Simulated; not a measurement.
# AlB2N3: a trial structure relaxed, part 3 of 4

The task: take a trial cell of AlB2N3 to zero force and stress.

DFT PBE, scalar-relativistic, plane waves, PAW. Earlier steps stand in the parts before.

## 5. Spin check on a coarse mesh

input.yaml

```yaml
crystal:
  lattice:
    - [1.7618410361, -3.4385589514, 0.0]
    - [1.7618410361, 3.4385589514, 0.0]
    - [0.0, 0.0, 4.6734193509]
  atoms:
    - { symbol: Al, position: [0.5, 0.5, 0.0] }
    - { symbol: B, position: [0.3020723645, 0.6979276355, 0.5] }
    - { symbol: B, position: [0.6979276355, 0.3020723645, 0.5] }
    - { symbol: "N", position: [0.0, 0.5, 0.0], spin: 1.0 }
    - { symbol: "N", position: [0.5, 0.0, 0.0], spin: 1.0 }
    - { symbol: "N", position: [0.5, 0.5, 0.5], spin: 1.0 }
basis:
  ecutwfc: 420
kpoints:
  mp_grid: { grid: [6, 6, 4] }
hamiltonian:
  xc: pbe
scf:
  occupations: { method: gaussian, width: 0.1 }
  lower_state_search: "off"
output:
  forces: true
  stress: true
  eigenvalues: true
  populations: true
magnetization:
  spin_polarized: true
```

On the command line:

```
dft run input.yaml --threads 1 --pin off --max-ram 2560MiB --backend cpu --events-out ev --progress --plain --runs-dir out
```

Output, cut to the lines that bear on the results:

```text
[...]
SCF converged after 17 iterations
Magnetization: -0.0000 μB (12.0000 up, 12.0000 down)
Absolute magnetization: 0.0000 μB (∫|ρ↑−ρ↓|, with the PAW one-centre terms)
Spin contamination: 0.0000 ħ² per cell (⟨S²⟩ above its minimum at these occupations)
[...]
--- Löwdin populations: 6 sites ---
  site symbol       q [e]    m [muB]
     0     Al      1.7259    -0.0000
     1      B      2.9015    -0.0000
     2      B      2.9015    -0.0000
     3      N      5.4800     0.0000
     4      N      5.4800     0.0000
     5      N      5.3255    -0.0000
  spilling = 0.007734 (of n_electrons = 24.000000)
```

Wall time 15 s (1 thread of Arm Neoverse N1, shared host); peak memory 0.35 GiB.

Site by site:

```
atom  Löwdin electrons
 Al1              1.73
  B2              2.90
  B3              2.90
  N4              5.48
  N5              5.48
  N6              5.33
```

The Löwdin counts miss 0.19 of the 24 electrons, which the atomic orbitals do not span, so they are no charges.

The same cell is solved with trial moments on N. The largest site moment that stays is 0.00 μB and the cell's total 0.00 μB. The workflow keeps spin only above 0.25 μB on a site, so the next run goes without spin.

## 6. Final relaxation

The end of the coarse run is made exact in the group found at a tolerance of 0.06 Å and reduced to its primitive cell.

input.yaml

```yaml
crystal:
  lattice:
    - [1.7618410361, -3.4385589514, 0.0]
    - [1.7618410361, 3.4385589514, 0.0]
    - [0.0, 0.0, 4.6734193509]
  atoms:
    - { symbol: Al, position: [0.5, 0.5, 0.0] }
    - { symbol: B, position: [0.3020723645, 0.6979276355, 0.5] }
    - { symbol: B, position: [0.6979276355, 0.3020723645, 0.5] }
    - { symbol: "N", position: [0.0, 0.5, 0.0] }
    - { symbol: "N", position: [0.5, 0.0, 0.0] }
    - { symbol: "N", position: [0.5, 0.5, 0.5] }
basis:
  ecutwfc: 420
kpoints:
  mp_grid: { grid: [12, 12, 8] }
hamiltonian:
  xc: pbe
scf:
  occupations: { method: gaussian, width: 0.1 }
output:
  forces: true
  stress: true
  eigenvalues: true
  write_density: true
  write_potential: true
  elf: true
  volumetric_format: npy
relax:
  adjacent_minimum: "off"
  f_tol: 0.01
  max_steps: 80
  cell: { stress_tol: 0.05 }
```

On the command line:

```
dft run input.yaml --threads 1 --pin off --max-ram 2560MiB --backend cpu --events-out ev --progress --plain --runs-dir out
```

Output:

```text
Warning: RAYON_NUM_THREADS=1 ignored (pool sized by the plan → 1); use --threads N
[... 10 set-up lines as earlier in the session ...]
Crystal: 6 atoms, lattice volume = 56.625 Å³
Basis set: ecut = 420 eV, 1105 PW (Γ), exchange–correlation on 54×54×64 points (8 copies of the dense FFT grid, shifted against one another)
Bands: 18, of which v1, the nominal top of the filled ones, is band 12 counted from 1 (11 counted from 0)
[... 1 set-up line as earlier in the session ...]
Space group: Cmmm (ITA 65), of the structure as read, at distance tolerance 3.8e-5 Å
k-points: 215 of 1152
[... 10 set-up lines as earlier in the session ...]
SCF iter   1: F=—  HF=-1997.229841 eV  |F-HF|=—  |Δ(HF+E_count)|=         —  Δρ=7.14e-3  dr2=2.37e-2  ethr=1.77e-3  ⟨swp⟩=5.8  Hψ=20917  notcnv=0  defer=15
preconditioner: auto → Kerker (q_TF=auto, 2.365 Å⁻¹)  [metal: Δε(μ)=0.014 eV  Ē_g=11.836 eV  σ=0.100 eV  W_gap=0.08  n_scr=12 (ndim 8)  ℏωp=24.2 eV  f_vac=0.000  D(μ)=1.45/eV (n_scr^D=8)]
SCF iter   2: F=—  HF=-1997.229384 eV  |F-HF|=—  |Δ(HF+E_count)|=   4.56e-4  Δρ=3.98e-3  dr2=9.21e-3  ethr=9.87e-5  ⟨swp⟩=1.0  Hψ=5591  notcnv=0  defer=20
SCF iter   3: F=—  HF=-1997.229062 eV  |F-HF|=—  |Δ(HF+E_count)|=   3.22e-4  Δρ=6.96e-4  dr2=4.65e-4  ethr=3.84e-5  ⟨swp⟩=2.0  Hψ=6126  notcnv=0  defer=20
SCF iter   4: F=—  HF=-1997.229114 eV  |F-HF|=—  |Δ(HF+E_count)|=   5.18e-5  Δρ=2.33e-4  dr2=6.16e-5  ethr=1.94e-6  ⟨swp⟩=2.5  Hψ=6141  notcnv=0  defer=20
SCF iter   5: F=—  HF=-1997.229129 eV  |F-HF|=—  |Δ(HF+E_count)|=   1.49e-5  Δρ=7.67e-5  dr2=4.36e-6  ethr=2.57e-7  ⟨swp⟩=2.6  Hψ=5963  notcnv=0  defer=21
SCF iter   6: F=—  HF=-1997.229132 eV  |F-HF|=—  |Δ(HF+E_count)|=   3.53e-6  Δρ=2.04e-5  dr2=3.00e-7  ethr=1.82e-8  ⟨swp⟩=2.3  Hψ=5915  notcnv=0  defer=21
SCF iter   7: F=-1997.229133 eV  HF=-1997.229133 eV  |F-HF|=1.52e-8  |Δ(HF+E_count)|=   3.47e-7  Δρ=5.27e-6  dr2=1.61e-8  ethr=4.17e-10  ⟨swp⟩=12.1  Hψ=27688  notcnv=0
SCF 1 converged in 7 iterations: F = -1997.229133 eV  dr2 = 1.61e-8
relax step   1: F+E_penalty+E_count = -1997.22913276 eV  Δ(F+E_penalty+E_count) = +0.000e0 eV  max|allowed force component| = 2.612e-2 eV/Å  Δτ_max = 0.0000 Å  P = +1.236 GPa  Ω = 56.625 Å³  (7 SCF iters, dr2 threshold 1.00e-7 eV, accepted)
Crystal: 6 atoms, lattice volume = 56.869 Å³
[... 2 set-up lines as earlier in the session ...]
iter 1 solved again at ethr=4.23e-5 eV; its pass at ethr=3.10e-3 eV (dr2=1.01e-2 eV) is discarded
SCF iter   1: F=—  HF=-1997.248625 eV  |F-HF|=—  |Δ(HF+E_count)|=         —  Δρ=3.71e-3  dr2=1.01e-2  ethr=4.23e-5  ⟨swp⟩=1.1  Hψ=24957  notcnv=0
preconditioner: auto → Kerker (q_TF=auto, 2.363 Å⁻¹)  [metal: Δε(μ)=0.019 eV  Ē_g=11.786 eV  σ=0.100 eV  W_gap=0.11  n_scr=12 (ndim 8)  ℏωp=24.1 eV  f_vac=0.003  D(μ)=1.25/eV (n_scr^D=8)]
SCF iter   2: F=—  HF=-1997.247279 eV  |F-HF|=—  |Δ(HF+E_count)|=   1.35e-3  Δρ=1.72e-3  dr2=3.31e-3  ethr=4.23e-5  ⟨swp⟩=1.0  Hψ=3870  notcnv=0
SCF iter   3: F=—  HF=-1997.246581 eV  |F-HF|=—  |Δ(HF+E_count)|=   6.98e-4  Δρ=4.10e-4  dr2=2.33e-4  ethr=1.38e-5  ⟨swp⟩=1.0  Hψ=3874  notcnv=0
SCF iter   4: F=—  HF=-1997.246518 eV  |F-HF|=—  |Δ(HF+E_count)|=   6.32e-5  Δρ=1.71e-4  dr2=2.72e-5  ethr=9.69e-7  ⟨swp⟩=2.3  Hψ=6075  notcnv=0
SCF iter   5: F=—  HF=-1997.246512 eV  |F-HF|=—  |Δ(HF+E_count)|=   5.43e-6  Δρ=4.32e-5  dr2=1.64e-6  ethr=1.13e-7  ⟨swp⟩=2.5  Hψ=6582  notcnv=0
SCF iter   6: F=-1997.246513 eV  HF=-1997.246513 eV  |F-HF|=4.14e-8  |Δ(HF+E_count)|=   3.73e-7  Δρ=1.17e-5  dr2=6.78e-8  ethr=2.50e-9  ⟨swp⟩=10.2  Hψ=28414  notcnv=0
the search or the solves at the SCF's close seem to have found levels that the self-consistency loop had missed (the run counts 2). By its estimate they hold under 1e-12 electrons; where the run keeps them, the occupations were computed again with them
SCF 2 converged in 6 iterations: F = -1997.246513 eV  dr2 = 6.78e-8
relax step   2: F+E_penalty+E_count = -1997.24651284 eV  Δ(F+E_penalty+E_count) = -1.738e-2 eV  max|allowed force component| = 6.857e-2 eV/Å  Δτ_max = 0.0072 Å  P = +0.268 GPa  Ω = 56.869 Å³  energy of the carried Pulay correction = -8.341e-4 eV  (6 SCF iters, dr2 threshold 6.00e-7 eV, accepted)
Crystal: 6 atoms, lattice volume = 56.971 Å³
iter 1 solved again at ethr=3.75e-6 eV; its pass at ethr=3.10e-3 eV (dr2=9.01e-4 eV) is discarded
SCF iter   1: F=—  HF=-1997.248209 eV  |F-HF|=—  |Δ(HF+E_count)|=         —  Δρ=1.27e-3  dr2=9.79e-4  ethr=3.75e-6  ⟨swp⟩=2.1  Hψ=23720  notcnv=0
preconditioner: auto → Kerker (q_TF=auto, 2.362 Å⁻¹)  [metal: Δε(μ)=0.012 eV  Ē_g=11.769 eV  σ=0.100 eV  W_gap=0.07  n_scr=12 (ndim 8)  ℏωp=24.1 eV  f_vac=0.003  D(μ)=1.23/eV (n_scr^D=4)]
SCF iter   2: F=—  HF=-1997.248057 eV  |F-HF|=—  |Δ(HF+E_count)|=   1.52e-4  Δρ=6.42e-4  dr2=3.47e-4  ethr=3.75e-6  ⟨swp⟩=1.0  Hψ=3870  notcnv=0
SCF iter   3: F=—  HF=-1997.247964 eV  |F-HF|=—  |Δ(HF+E_count)|=   9.34e-5  Δρ=1.23e-4  dr2=1.88e-5  ethr=1.45e-6  ⟨swp⟩=1.9  Hψ=5470  notcnv=0
SCF iter   4: F=—  HF=-1997.247960 eV  |F-HF|=—  |Δ(HF+E_count)|=   4.06e-6  Δρ=4.46e-5  dr2=1.59e-6  ethr=7.84e-8  ⟨swp⟩=2.3  Hψ=6302  notcnv=0
iter 5 did not close the SCF: its close was put off for the readings that it lacked (scf_convergence_deferred on its scf_iter line)
SCF iter   5: F=-1997.247960 eV  HF=-1997.247960 eV  |F-HF|=6.70e-9  |Δ(HF+E_count)|=   1.19e-7  Δρ=1.24e-5  dr2=1.38e-7  ethr=6.62e-9  ⟨swp⟩=2.9  Hψ=6660  notcnv=0
SCF iter   6: F=-1997.247960 eV  HF=-1997.247960 eV  |F-HF|=4.43e-9  |Δ(HF+E_count)|=   2.98e-8  Δρ=3.03e-6  dr2=5.07e-9  ethr=5.75e-10  ⟨swp⟩=6.7  Hψ=24257  notcnv=0
the search or the solves at the SCF's close seem to have found levels that the self-consistency loop had missed (the run counts 1). By its estimate they hold under 1e-12 electrons; where the run keeps them, the occupations were computed again with them
SCF 3 converged in 6 iterations: F = -1997.247960 eV  dr2 = 5.07e-9
relax step   3: F+E_penalty+E_count = -1997.24795983 eV  Δ(F+E_penalty+E_count) = -1.447e-3 eV  max|allowed force component| = 3.776e-2 eV/Å  Δτ_max = 0.0014 Å  P = -0.030 GPa  Ω = 56.971 Å³  energy of the carried Pulay correction = -1.183e-3 eV  (6 SCF iters, dr2 threshold 6.00e-7 eV, accepted)
[... 12 lines left out ...]
relax step   4: F+E_penalty+E_count = -1997.24794990 eV  Δ(F+E_penalty+E_count) = +9.923e-6 eV  max|allowed force component| = 6.606e-3 eV/Å  Δτ_max = 0.0006 Å  P = -0.007 GPa  Ω = 56.983 Å³  energy of the carried Pulay correction = -1.224e-3 eV  (6 SCF iters, accepted)
[... 10 lines left out ...]
relax step   5: F+E_penalty+E_count = -1997.24940511 eV  Δ(F+E_penalty+E_count) = -1.455e-3 eV  max|allowed force component| = 6.660e-3 eV/Å  Δτ_max = 0.0000 Å  P = +0.030 GPa  Ω = 56.983 Å³  stress off target by 1.12e-1 GPa  SCF on the basis re-selected at this cell (its energy is not comparable with the rows above)  (6 SCF iters)
[... 13 lines left out ...]
relax step   6: F+E_penalty+E_count = -1997.24934554 eV  Δ(F+E_penalty+E_count) = +5.956e-5 eV  max|allowed force component| = 4.563e-5 eV/Å  Δτ_max = 0.0000 Å  P = +0.002 GPa  Ω = 57.004 Å³  energy of the carried Pulay correction = -6.895e-5 eV  (6 SCF iters, accepted)
iter 1 solved again at ethr=5.20e-8 eV; its pass at ethr=3.10e-3 eV (dr2=1.25e-5 eV) is discarded
SCF iter   1: F=—  HF=-1997.249432 eV  |F-HF|=—  |Δ(HF+E_count)|=         —  Δρ=5.04e-6  dr2=9.03e-9  ethr=5.20e-8  ⟨swp⟩=3.2  Hψ=31482  notcnv=0
preconditioner: auto → Kerker (q_TF=auto, 2.362 Å⁻¹)  [metal: Δε(μ)=0.016 eV  Ē_g=11.765 eV  σ=0.100 eV  W_gap=0.09  n_scr=12 (ndim 8)  ℏωp=24.1 eV  f_vac=0.003  D(μ)=1.25/eV (n_scr^D=8)]
SCF iter   2: F=—  HF=-1997.249424 eV  |F-HF|=—  |Δ(HF+E_count)|=   8.33e-6  Δρ=2.26e-6  dr2=1.33e-9  ethr=3.76e-11  ⟨swp⟩=3.1  Hψ=8018  notcnv=0
SCF iter   3: F=—  HF=-1997.249424 eV  |F-HF|=—  |Δ(HF+E_count)|=  7.54e-10  Δρ=1.51e-6  dr2=5.92e-10  ethr=5.52e-12  ⟨swp⟩=1.0  Hψ=3874  notcnv=0
iter 4 did not close the SCF: its close was put off for the readings that it lacked (scf_convergence_deferred on its scf_iter line)
SCF iter   4: F=-1997.249424 eV  HF=-1997.249424 eV  |F-HF|=1.02e-11  |Δ(HF+E_count)|=  7.05e-10  Δρ=2.35e-7  dr2=4.07e-11  ethr=2.47e-12  ⟨swp⟩=2.6  Hψ=6513  notcnv=0
iter 5 did not close the SCF: its close was put off for the readings that it lacked (scf_convergence_deferred on its scf_iter line)
SCF iter   5: F=-1997.249424 eV  HF=-1997.249424 eV  |F-HF|=4.77e-12  |Δ(HF+E_count)|=  1.36e-12  Δρ=1.42e-7  dr2=1.51e-11  ethr=1.00e-12  ⟨swp⟩=1.0  Hψ=3871  notcnv=0
iter 6 did not close the SCF: its close was put off for the readings that it lacked (scf_convergence_deferred on its scf_iter line)
SCF iter   6: F=-1997.249424 eV  HF=-1997.249424 eV  |F-HF|=2.27e-13  |Δ(HF+E_count)|=  1.36e-12  Δρ=9.18e-8  dr2=4.62e-12  ethr=1.00e-12  ⟨swp⟩=1.0  Hψ=3870  notcnv=0
iter 7 did not close the SCF: its close was put off for the readings that it lacked (scf_convergence_deferred on its scf_iter line)
SCF iter   7: F=-1997.249424 eV  HF=-1997.249424 eV  |F-HF|=4.55e-13  |Δ(HF+E_count)|=  1.36e-12  Δρ=4.30e-8  dr2=8.86e-13  ethr=1.00e-12  ⟨swp⟩=1.0  Hψ=3870  notcnv=0
SCF iter   8: F=-1997.249424 eV  HF=-1997.249424 eV  |F-HF|=0.00e0  |Δ(HF+E_count)|=  4.55e-13  Δρ=1.57e-8  dr2=1.17e-13  ethr=1.00e-12  ⟨swp⟩=3.2  Hψ=13961  notcnv=0
SCF 7 converged in 8 iterations: F = -1997.249424 eV  dr2 = 1.17e-13
relax step   7: F+E_penalty+E_count = -1997.24942390 eV  Δ(F+E_penalty+E_count) = -7.836e-5 eV  max|allowed force component| = 4.241e-5 eV/Å  Δτ_max = 0.0000 Å  P = +0.003 GPa  Ω = 57.004 Å³  stress off target by 3.20e-2 GPa  SCF on the basis re-selected at this cell (its energy is not comparable with the rows above)  (8 SCF iters)
basis re-selected at this cell: Δ(F+E_penalty+E_count) = -7.836e-5 eV, ΔP = +0.001 GPa vs the last step (what re-selecting the basis moved, of the pressure what is left beyond the Pulay correction that the steps carried, after the strain that the cell walked since its last selection, with what the two solves' SCF thresholds leave and, on support functions, any second-order correction that the steps lacked; it is no measure of the basis error at this ecutwfc). This SCF's stress stands 3.20e-2 GPa from its target on what of the cell is left free (relax.cell.stress_tol is 5.00e-2 GPa) and its largest allowed force component is 4.24e-5 eV/Å (relax.f_tol is 1.00e-2 eV/Å): within both
SCF converged after 8 iterations
Free energy (F): -1997.249424 eV
Harris-Foulkes:  -1997.249424 eV  (|F-HF|=0.00e0)
Internal energy: -1997.243199 eV  (E = F + TS)
E sigma→0 (E₀):  -1997.246311 eV
Entropy (-TS):   -0.006225 eV (-1.038 meV/atom)
Fermi energy:    7.553495 eV
--- Per-component energies (eV) ---
  E_band       = 0.909838
  E_kinetic    = 504.677846
  E_local      = -774.716407  (includes V_loc(G=0)·N_el)
  E_nonlocal   = 173.301727
  E_hartree    = 246.297439
  E_xc         = -280.921772
  E_vxc        = -329.929324  (∫ρ·V_xc dr)
  E_paw        = -1005.119010  (= ΣΔE_a)
  E_vpaw       = -65.019153  (= ΣTr[D̂ρ^β])
  E_aug_tail   = 0.000267  (compensation charges beyond the density's cutoff)
  E_ewald      = -860.763288
  E_smearing   = -0.006225  (= −TS)
  E_closure    = -0.000000  (closes the sum)
  Σ components = -1997.249424   (vs F -1997.249424, Δ=0.00e0)
--- Forces (eV/Å), atoms counted from 1 ---
  atom   1  Al    -0.00000000    -0.00000000     0.00000000
  atom   2  B     -0.00000000     0.00004241     0.00000000
  atom   3  B      0.00000000    -0.00004241    -0.00000000
  atom   4  N      0.00000000     0.00000000     0.00000000
  atom   5  N     -0.00000000     0.00000000     0.00000000
  atom   6  N     -0.00000000     0.00000000     0.00000000
  max |Σ_I F_I| component: 6.78e-21 eV/Å
--- Stress (GPa, compression-positive) ---
       -0.000562       0.000000       0.000000
        0.000000      -0.022027      -0.000000
        0.000000      -0.000000       0.032029
  P = ⅓ Tr σ = 0.0031 GPa (0.031 kbar)
--- Band table (eV; the first three rows and the last of 215) ---
  k-point 0: bands = ["-11.0389", "-9.1325", "-2.1848", "-2.0016", "-0.6275", "-0.2150", "2.1842", "2.7814", "4.0386", "5.1592", "5.6939", "6.2258", "8.1307", "8.8231", "11.1576", "11.8646", "13.1344", "15.1859"]
  k-point 1: bands = ["-10.9833", "-9.2245", "-2.1747", "-1.9718", "-0.5254", "-0.2564", "2.1453", "2.7639", "4.0744", "5.1239", "5.5180", "6.1643", "8.3611", "9.0752", "11.2722", "11.8649", "12.7666", "15.3220"]
  k-point 2: bands = ["-10.8217", "-9.4718", "-2.1502", "-1.8930", "-0.3639", "-0.2527", "1.9795", "2.7246", "4.1693", "5.1641", "5.1758", "6.0077", "8.8397", "9.6361", "11.3784", "11.9759", "12.0856", "15.5633"]
  k-point 214: bands = ["-9.8705", "-9.6697", "-3.8278", "-2.3403", "-2.0440", "0.5544", "1.8959", "2.5336", "3.6768", "6.2589", "6.9603", "7.4787", "8.2399", "9.9099", "10.9213", "11.5312", "14.8328", "15.7676"]
--- Relaxed structure (5 steps of the walk, 5 accepted, 2 SCFs on fresh bases) ---
  F+E_penalty+E_count = -1997.24942390 eV   max|allowed force component| = 4.241e-5 eV/Å   (the final SCF, on the basis selected at the relaxed cell)
  cell:  # Å, volume = 57.0040 Å³
    - [1.7913077362887069, -3.414941057309784, 1.887108098589964e-18]
    - [1.7913077362887069, 3.414941057309784, -1.8871080985899794e-18]
    - [-2.0626328446737818e-32, -2.5648091627452683e-18, 4.6593154438479525]
  atoms:
    - { symbol: Al, position: [0.49999999999999994, 0.49999999999999994, -2.7889262849056844e-35] }
    - { symbol: B, position: [0.3009188522647276, 0.6990811477352724, 0.5] }
    - { symbol: B, position: [0.6990811477352724, 0.3009188522647276, 0.5] }
    - { symbol: N, position: [7.604777598064963e-38, 0.49999999999999994, 0.0] }
    - { symbol: N, position: [0.49999999999999994, 7.604777598065132e-38, 0.0] }
    - { symbol: N, position: [0.49999999999999994, 0.49999999999999994, 0.5] }
```

It took 2.5 min on 1 thread of Arm Neoverse N1, shared host; peak memory 0.47 GiB.

Relaxation path:

| step | E - E(step 1) (eV/cell) | largest force component (eV/Å) | pressure (GPa) | volume (Å³) |
| --- | --- | --- | --- | --- |
| 1 | 0.0000 | 0.0261 | 1.24 | 56.62 |
| 2 | -0.0174 | 0.0686 | 0.27 | 56.87 |
| 3 | -0.0188 | 0.0378 | -0.03 | 56.97 |
| 4 | -0.0188 | 0.0066 | -0.01 | 56.98 |
| 5 | -0.0203 | 0.0067 | 0.03 | 56.98 |
| 6 | -0.0202 | 0.0000 | 0.00 | 57.00 |
| 7 | -0.0203 | 0.0000 | 0.00 | 57.00 |

Step 1 is the start. Steps 5, 7 each repeat the geometry before them on a plane-wave basis chosen anew, so the energy can jump there without any move.

Lengths and angles in the start's conventional setting:

|  | before | after | change |
| --- | --- | --- | --- |
| a (Å) | 3.524 | 3.583 | +1.7 % |
| b (Å) | 6.877 | 6.830 | -0.7 % |
| c (Å) | 4.673 | 4.659 | -0.3 % |
| volume (Å³/atom) | 9.44 | 9.50 | +0.7 % |
| shortest distance (Å) | 1.361 | 1.360 | -0.1 % |
| space group (0.01 Å) | Cmmm | Cmmm | same |

Forces and stress were held to the start's 8 operations: a distortion of lower symmetry was not tested.

The maps below are laid out on this run's own conventional cell (a, b, c = 3.583, 6.830, 4.659 Å).

Density in a lattice plane of the grid's cell (edges 6.83 and 4.66 Å, at 0.000 of the third edge), which holds Al and B and N.

Ten even steps from ' ' (0.02 e/Å³) to '@' (3.79 e/Å³):
```
          ........              ........        
                                                
                                                
                        ..                      
                  ....::--::....                
          ........::==##%%##==::........        
          ....  ..--**@@@@@@**--..  ....        
          ........::==##%%##==::........        
                  ....::--::....                
                        ..                      
                                                
                                                
          ........              ........        
          ..::....              ....::..        
```
Columns run along the first of these edges and rows up along the second, over one cell in 24 and 14 even steps from the bottom left corner. Atoms in the plane (fractional): Al at (0.50, 0.00), B at (0.70, 0.50), B at (0.30, 0.50), N at (0.50, 0.50).

ELF in the same plane.

Ten even steps from ' ' (0.00) to '@' (0.87):
```
      ..::--==----::          ::----==--::..    
      ....::::::::....  ..  ....::::::::....    
          ..........::--==--::..........        
        ....::::::::==##%%##==::::::::....      
      ..--++==::::**%%@@@@@@%%**::::==++--..    
      --####==  ..%%@@##++##@@%%..  ==####--    
      --%%%%--  ..%%@@++  ++@@%%..  --%%%%--    
      --####==  ..%%@@##++##@@%%..  ==####--    
      ..--++==::::**%%@@@@@@%%**::::==++--..    
        ....::::::::==##%%##==::::::::....      
          ..........::--==--::..........        
      ....::::::::....  ..  ....::::::::....    
      ..::--==----::          ::----==--::..    
      ..::======--::          ::--======::..    
```
Columns run along the first of these edges and rows up along the second, over one cell in 24 and 14 even steps from the bottom left corner. Atoms in the plane (fractional): Al at (0.50, 0.00), B at (0.70, 0.50), B at (0.30, 0.50), N at (0.50, 0.50).

Both are smooth fields of the valence electrons: close to the nuclei they are not physical.

The highest ELF values outside the cores: 0.96 on the B–B line, 0.9 Å from B; 0.93 on the N–Al line, 0.8 Å from N; 0.89 on the B–N line, 0.6 Å from B.

## 7. Changing settings: occupations.method tetrahedron_uncorrected, lower_state_search standard, width left out

input.yaml

```yaml
crystal:
  lattice:
    - [1.7913077363, -3.4149410573, 0.0]
    - [1.7913077363, 3.4149410573, 0.0]
    - [0.0, 0.0, 4.6593154438]
  atoms:
    - { symbol: Al, position: [0.5, 0.5, 0.0] }
    - { symbol: B, position: [0.3009188523, 0.6990811477, 0.5] }
    - { symbol: B, position: [0.6990811477, 0.3009188523, 0.5] }
    - { symbol: "N", position: [0.0, 0.5, 0.0] }
    - { symbol: "N", position: [0.5, 0.0, 0.0] }
    - { symbol: "N", position: [0.5, 0.5, 0.5] }
basis:
  ecutwfc: 420
kpoints:
  mp_grid: { grid: [12, 12, 8] }
hamiltonian:
  xc: pbe
scf:
  occupations: { method: tetrahedron_uncorrected }
  lower_state_search: standard
output:
  forces: true
  eigenvalues: true
  stress: true
```

On the command line:

```
dft run input.yaml --threads 1 --pin off --max-ram 2560MiB --backend cpu --events-out ev --progress --plain --runs-dir out
```

Output, cut to the lines that bear on the results:

```text
Warning: RAYON_NUM_THREADS=1 ignored (pool sized by the plan → 1); use --threads N
[...]
[... 5 set-up lines as earlier in the session ...]
[...]
Crystal: 6 atoms, lattice volume = 57.004 Å³
[...]
  atom   6  N     -0.00000000     0.00000000     0.00000000
[...]
--- Stress (GPa, compression-positive) ---
       -0.598722       0.000000      -0.000000
        0.000000       0.310383      -0.000000
       -0.000000      -0.000000       0.289081
  P = ⅓ Tr σ = 0.0002 GPa (0.002 kbar)
--- Band table (eV; the first three rows and the last of 215) ---
  k-point 0: bands = ["-11.0450", "-9.1331", "-2.2035", "-1.9922", "-0.6247", "-0.2377", "2.2005", "2.7589", "4.0498", "5.1596", "5.7111", "6.2133", "8.1204", "8.8134", "11.1659", "11.8801", "13.1430", "15.1807"]
[...]
```

Wall time 20 s (1 thread of Arm Neoverse N1, shared host); peak memory 0.43 GiB.

| run | ending | energy change | pressure (GPa) | gap (eV) | force (eV/Å) | cycles | time |
| --- | --- | --- | --- | --- | --- | --- | --- |
| step 6 | converged | 0 | 0.0 | 0.00 | 0.00 | - | 2.5 min |
| variant | converged | +8.6 meV/atom (σ→0) | 0.0 | 0.00 | 0.01 | 8 | 20 s |

Changing the smearing and search for lower states moves the energy by +8.6 meV/atom (σ→0 values).

(Continued in part 4 of 4.)
